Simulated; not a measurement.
C2H7BClN, SMILES CNB(C)Cl: vertical energies of changing the electron count, run with an electronic-structure code, Python API.

`ip_c2h7bcln.py`:
```python
import dft as az


def single_point(molecule, charge=0, unpaired=0):
    calc = (
        molecule.calculation()
        .basis(gaussian="def2-SVP")
        .correlation("MP2", electrons="valence")
    )
    if charge:
        calc = calc.charge(charge)
    if unpaired:
        calc = calc.spin("collinear", total=unpaired)
    return calc.run(threads=1, backend="cpu").report["free_energy_ev"]

GEOMETRY = """
C    -1.44800    0.37820   -0.63580
N    -0.12250    0.40800   -1.13980
B     0.83680    0.44620    0.01600
C     1.10350   -0.78840    1.00720
Cl    1.97500    1.89890    0.22060
H    -2.19120    0.44610   -1.51510
H    -1.68960   -0.47800   -0.03220
H    -1.65230    1.35790   -0.05630
H     0.04150   -0.46360   -1.62080
H     0.34840   -1.61870    0.73450
H     0.78090   -0.48300    2.06830
H     2.09450   -1.15880    0.98720
"""

geometry = az.Crystal.molecule()
for line in GEOMETRY.strip().splitlines():
    symbol, *xyz = line.split()
    geometry = geometry.atom(symbol, [float(v) for v in xyz])

parent = single_point(geometry, 0, 0)
cation = single_point(geometry, 1, 1)
print(f"E(N)   = {parent:.5f} eV")
print(f"E(N-1) = {cation:.5f} eV  (1 unpaired)")
print(f"vertical ionisation energy {cation - parent:.3f} eV")
```

What does it cost to change the electron count at this fixed geometry?

At this unrelaxed geometry removing an electron costs 9.30 eV.

The output:

Running `python ip_c2h7bcln.py` prints:
```text
E(N)   = -16841.13546 eV
E(N-1) = -16831.83525 eV  (1 unpaired)
vertical ionisation energy 9.300 eV
```

Notes:
- The settings weren't tested for convergence.
- The geometry is a force-field or estimated start, not a minimum of this method, and the basis set is short of its limit. All parts are taken at fixed geometry, without zero-point energy. At an unrelaxed start these energies can be a whole eV from those at the minimum, and a small affinity can change sign.
- Hardware and time: 9.9 s on 1 thread of Arm Neoverse V1, on a shared host, peak memory 0.34 GiB.

(Lines on the test bed's own set-up are left out of the output.)
